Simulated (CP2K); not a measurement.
**BLYP-D3(BJ)/DZVP-MOLOPT-SR-GTH (core potential) run of CH3FGeO (SMILES C[O][Ge][F])**

Aim: the vertical singlet–triplet gap of CH3FGeO at BLYP-D3(BJ)/DZVP-MOLOPT-SR-GTH (core potential), from 2 runs. 

The calculation is run with CP2K 2026.2.

2 further runs of the same task are left out: 2 set aside as unsound or not needed.

**1. The molecule**

CH3FGeO: 7 atoms, total charge 0, spin state singlet. SMILES: `C[O][Ge][F]`. Geometry: relaxed at PBE0-D4/def2-TZVP. This is one conformer, not always the lowest.

Bond lengths: C1–O2 1.413 Å, O2–Ge3 1.764 Å, Ge3–F4 1.768 Å, C1–H5 1.092 Å, C1–H6 1.093 Å, C1–H7 1.093 Å. Angles: C1–O2–Ge3 128.6°, O2–Ge3–F4 99.1°, O2–C1–H5 112.1°, O2–C1–H6 109.1°, O2–C1–H7 109.0°, H5–C1–H6 109.1°, H5–C1–H7 109.1°, H6–C1–H7 108.4°.

**2. A single-point energy at BLYP-D3(BJ)/DZVP-MOLOPT-SR-GTH (core potential)**

Input file mol.inp:

```
&GLOBAL
 PROJECT_NAME mol
 RUN_TYPE ENERGY
 PRINT_LEVEL MEDIUM
&END GLOBAL
&FORCE_EVAL
 METHOD QUICKSTEP
 &DFT
  BASIS_SET_FILE_NAME BASIS_MOLOPT
  POTENTIAL_FILE_NAME GTH_POTENTIALS
  &QS
   METHOD GPW
   EPS_DEFAULT 1.0E-10
  &END QS
  &MGRID
   CUTOFF 400
   REL_CUTOFF 50
   NGRIDS 4
  &END MGRID
  &POISSON
   PERIODIC NONE
   POISSON_SOLVER MULTIPOLE
  &END POISSON
  &SCF
   SCF_GUESS ATOMIC
   EPS_SCF 1.0E-06
   MAX_SCF 100
   ADDED_MOS 10
   &DIAGONALIZATION
    ALGORITHM STANDARD
   &END DIAGONALIZATION
   &MIXING
    METHOD BROYDEN_MIXING
    ALPHA 0.3
    NBUFFER 8
   &END MIXING
  &END SCF
  &XC
   &XC_FUNCTIONAL BLYP
   &END XC_FUNCTIONAL
   &VDW_POTENTIAL
    POTENTIAL_TYPE PAIR_POTENTIAL
    &PAIR_POTENTIAL
     TYPE DFTD3(BJ)
     PARAMETER_FILE_NAME dftd3.dat
     REFERENCE_FUNCTIONAL BLYP
     R_CUTOFF 15
    &END PAIR_POTENTIAL
   &END VDW_POTENTIAL
  &END XC
  &PRINT
   &MOMENTS
    PERIODIC F
    REFERENCE COM
    MAX_MOMENT 1
   &END MOMENTS
   &MO ON
    ENERGIES T
    OCCUPATION_NUMBERS T
    NDIGITS 6
    &EACH
     QS_SCF 0
    &END EACH
    ADD_LAST NUMERIC
   &END MO
   &HIRSHFELD OFF
   &END HIRSHFELD
  &END PRINT
 &END DFT
 &SUBSYS
  &CELL
   ABC 9.9 10.2 9.6
   PERIODIC NONE
  &END CELL
  &COORD
   C     -0.504800     0.491500     0.394900
   O      0.412400     0.624200    -0.671900
   Ge     1.441700    -0.610700    -1.398400
   F      0.967400    -1.990600    -0.400200
   H     -0.548500    -0.532200     0.773800
   H     -0.208000     1.161100     1.206600
   H     -1.498700     0.788500     0.049700
  &END COORD
  &TOPOLOGY
   &CENTER_COORDINATES
   &END CENTER_COORDINATES
  &END TOPOLOGY
  &KIND C
   BASIS_SET DZVP-MOLOPT-SR-GTH-q4
   POTENTIAL GTH-BLYP-q4
  &END KIND
  &KIND O
   BASIS_SET DZVP-MOLOPT-SR-GTH-q6
   POTENTIAL GTH-BLYP-q6
  &END KIND
  &KIND Ge
   BASIS_SET DZVP-MOLOPT-SR-GTH-q4
   POTENTIAL GTH-BLYP-q4
  &END KIND
  &KIND F
   BASIS_SET DZVP-MOLOPT-SR-GTH-q7
   POTENTIAL GTH-BLYP-q7
  &END KIND
  &KIND H
   BASIS_SET DZVP-MOLOPT-SR-GTH-q1
   POTENTIAL GTH-BLYP-q1
  &END KIND
 &END SUBSYS
&END FORCE_EVAL
```

Launch:

```sh
$ OMP_NUM_THREADS=1 cp2k.psmp mol.inp > mol.out
```

Standard output:

```text
CP2K| version string:                                       CP2K version 2026.2
[...]
 GLOBAL| Method name                                                        CP2K
[...]
 GLOBAL| Run type                                                         ENERGY
[...]
 DFT| Spin restricted Kohn-Sham (RKS) calculation                            RKS
 DFT| Multiplicity                                                             1
[...]
 DFT| Charge                                                                   0
[...]
 FUNCTIONAL| BECKE88:
 FUNCTIONAL| LYP:
[...]
 QS| Method:                                                                 GPW
[...]
 QS| Density cutoff [a.u.]:                                                200.0
[...]
 QS| Relative density cutoff [a.u.]:                                        25.0
[...]
                             - Atoms:                                          7
[...]
                             - Spherical basis functions:                     67
[...]
 Number of electrons:                                                         24
[...]
     1 NoMix/Diag. 0.30E+00    0.8     0.91601736       -51.0797827734 -5.11E+01
[...]
    30 Broy./Diag. 0.30E+00    1.0     0.00000078       -51.6438746278  3.99E-06
  *** SCF run converged in    30 steps ***
[...]
  Overlap energy of the core charge distribution:               0.00000105056363
  Self energy of the core charge distribution:               -132.30052829555666
  Core Hamiltonian energy:                                     37.83014730504542
  Hartree energy:                                              54.93233347963862
  Exchange-correlation energy:                                -12.09658969744869
  Dispersion energy:                                           -0.00923846999842
  Total energy:                                               -51.64387462775609
[...]
                     Mulliken Population Analysis
 #  Atom  Element  Kind  Atomic population                           Net charge
       1     C        1          4.101057                             -0.101057
       2     O        2          6.401029                             -0.401029
       3     Ge       3          3.246317                              0.753683
       4     F        4          7.464041                             -0.464041
       5     H        5          0.930726                              0.069274
       6     H        5          0.928510                              0.071490
       7     H        5          0.928320                              0.071680
 # Total charge                             24.000000                  0.000000
[...]
  Dipole moment [Debye]
    X=  0.1546990E+00 Y=  0.8901723E+00 Z= -0.4758609E+00  Total=      1.0211670
 ENERGY| Total FORCE_EVAL ( QS ) energy [hartree]            -51.643874627756091
[...]
```

It took 32 s on 1 thread of Arm Neoverse V1, shared host; peak memory 1.3 GiB.

**3. The triplet**

Input file qs.inp:

```
&GLOBAL
  PROJECT_NAME qs
  RUN_TYPE ENERGY
  PRINT_LEVEL MEDIUM
&END GLOBAL

&FORCE_EVAL
  METHOD QUICKSTEP
  &DFT
    BASIS_SET_FILE_NAME BASIS_MOLOPT
    POTENTIAL_FILE_NAME GTH_POTENTIALS
    MULTIPLICITY 3
    UKS T
    &QS
      METHOD GPW
      EPS_DEFAULT 1.0E-10
    &END QS
    &MGRID
      CUTOFF 400
      REL_CUTOFF 50
      NGRIDS 4
    &END MGRID
    &POISSON
      PERIODIC NONE
      POISSON_SOLVER MULTIPOLE
    &END POISSON
    &SCF
      SCF_GUESS ATOMIC
      EPS_SCF 1.0E-06
      MAX_SCF 30
      &OT
        MINIMIZER DIIS
        PRECONDITIONER FULL_ALL
      &END OT
      &OUTER_SCF
        EPS_SCF 1.0E-06
        MAX_SCF 5
      &END OUTER_SCF
    &END SCF
    &XC
      &XC_FUNCTIONAL BLYP
      &END XC_FUNCTIONAL
      &VDW_POTENTIAL
        POTENTIAL_TYPE PAIR_POTENTIAL
        &PAIR_POTENTIAL
          TYPE DFTD3(BJ)
          PARAMETER_FILE_NAME dftd3.dat
          REFERENCE_FUNCTIONAL BLYP
          R_CUTOFF 15
        &END PAIR_POTENTIAL
      &END VDW_POTENTIAL
    &END XC
    &PRINT
      &MOMENTS
        PERIODIC F
        REFERENCE COM
        MAX_MOMENT 1
      &END MOMENTS
      &MO_CUBES
        NLUMO 3
        NHOMO -1
        WRITE_CUBE F
      &END MO_CUBES
      &HIRSHFELD OFF
      &END HIRSHFELD
    &END PRINT
  &END DFT
  &SUBSYS
    &CELL
      ABC 9.9 10.2 9.6
      PERIODIC NONE
    &END CELL
    &COORD
      SCALED T
      C    0.45188889   0.58884804   0.55112500
      O    0.54453535   0.60185784   0.44000000
      Ge   0.64850505   0.48078922   0.36432292
      F    0.60059596   0.34550490   0.46830208
      H    0.44747475   0.48848529   0.59059375
      H    0.48186869   0.65449510   0.63567708
      H    0.35149495   0.61796569   0.51516667
    &END COORD
    &KIND C
      BASIS_SET DZVP-MOLOPT-SR-GTH-q4
      POTENTIAL GTH-BLYP-q4
    &END KIND
    &KIND O
      BASIS_SET DZVP-MOLOPT-SR-GTH-q6
      POTENTIAL GTH-BLYP-q6
    &END KIND
    &KIND Ge
      BASIS_SET DZVP-MOLOPT-SR-GTH-q4
      POTENTIAL GTH-BLYP-q4
    &END KIND
    &KIND F
      BASIS_SET DZVP-MOLOPT-SR-GTH-q7
      POTENTIAL GTH-BLYP-q7
    &END KIND
    &KIND H
      BASIS_SET DZVP-MOLOPT-SR-GTH-q1
      POTENTIAL GTH-BLYP-q1
    &END KIND
  &END SUBSYS
&END FORCE_EVAL
```

Launch:

```sh
$ OMP_NUM_THREADS=1 cp2k.psmp -i qs.inp -o qs.out
```

Standard output (excerpt; [...] marks lines left out):

```text
CP2K| version string:                                       CP2K version 2026.2
[...]
 GLOBAL| Method name                                                        CP2K
[...]
 GLOBAL| Run type                                                         ENERGY
[...]
 DFT| Spin unrestricted (spin-polarized) Kohn-Sham calculation               UKS
 DFT| Multiplicity                                                             3
[...]
 DFT| Charge                                                                   0
[...]
 FUNCTIONAL| BECKE88:
 FUNCTIONAL| LYP:
[...]
 QS| Method:                                                                 GPW
[...]
 QS| Density cutoff [a.u.]:                                                200.0
[...]
 QS| Relative density cutoff [a.u.]:                                        25.0
[...]
                             - Atoms:                                          7
[...]
                             - Spherical basis functions:                     67
[...]
 Number of electrons:                                                         13
[...]
     1 OT DIIS     0.15E+00    1.6     0.08705857       -49.9858153757 -5.00E+01
[...]
     9 OT DIIS     0.15E+00    1.7     0.00000048       -51.5024072153 -1.08E-09
  *** SCF run converged in     9 steps ***
[...]
  Overlap energy of the core charge distribution:               0.00000105056344
  Self energy of the core charge distribution:               -132.30052829555666
  Core Hamiltonian energy:                                     37.87051098075045
  Hartree energy:                                              55.02695209235981
  Exchange-correlation energy:                                -12.09010457336619
  Dispersion energy:                                           -0.00923847006045
  Total energy:                                               -51.50240721530960
[...]
                     Mulliken Population Analysis
 #  Atom  Element  Kind  Atomic population (alpha,beta) Net charge  Spin moment
       1     C        1         2.044214     2.029589    -0.073803     0.014625
       2     O        2         3.317604     3.039595    -0.357199     0.278008
       3     Ge       3         2.456530     0.916140     0.627330     1.540390
[...]
  Dipole moment [Debye]
    X= -0.1470973E+00 Y=  0.1245686E+01 Z= -0.2727210E+00  Total=      1.2836461
[...]
 HOMO - LUMO gap [eV] :    0.587084
 ENERGY| Total FORCE_EVAL ( QS ) energy [hartree]            -51.502407215309596
[...]
```

It took 69 s on 1 thread of Arm Neoverse V1, shared host; peak memory 0.99 GiB.

**4. Results**

Level: BLYP-D3(BJ)/DZVP-MOLOPT-SR-GTH (core potential).

```
                                        quantity          value
                           singlet: total energy   -51.64387 Eh
                          singlet: dipole moment         1.02 D
                            singlet: HOMO energy       -6.68 eV
                            singlet: LUMO energy       -2.31 eV
                          singlet: HOMO–LUMO gap        4.37 eV
                      singlet: dispersion energy  -24.26 kJ/mol
                           triplet: total energy   -51.50241 Eh
                          triplet: dipole moment         1.28 D
     triplet: HOMO energy (highest over α and β)       -2.97 eV
                      triplet: dispersion energy  -24.26 kJ/mol
                                   triplet: ⟨S²⟩          2.003
vertical energy of the triplet above the singlet       3.850 eV
```

At this shape the triplet lies 3.85 eV (89 kcal/mol) above the singlet.
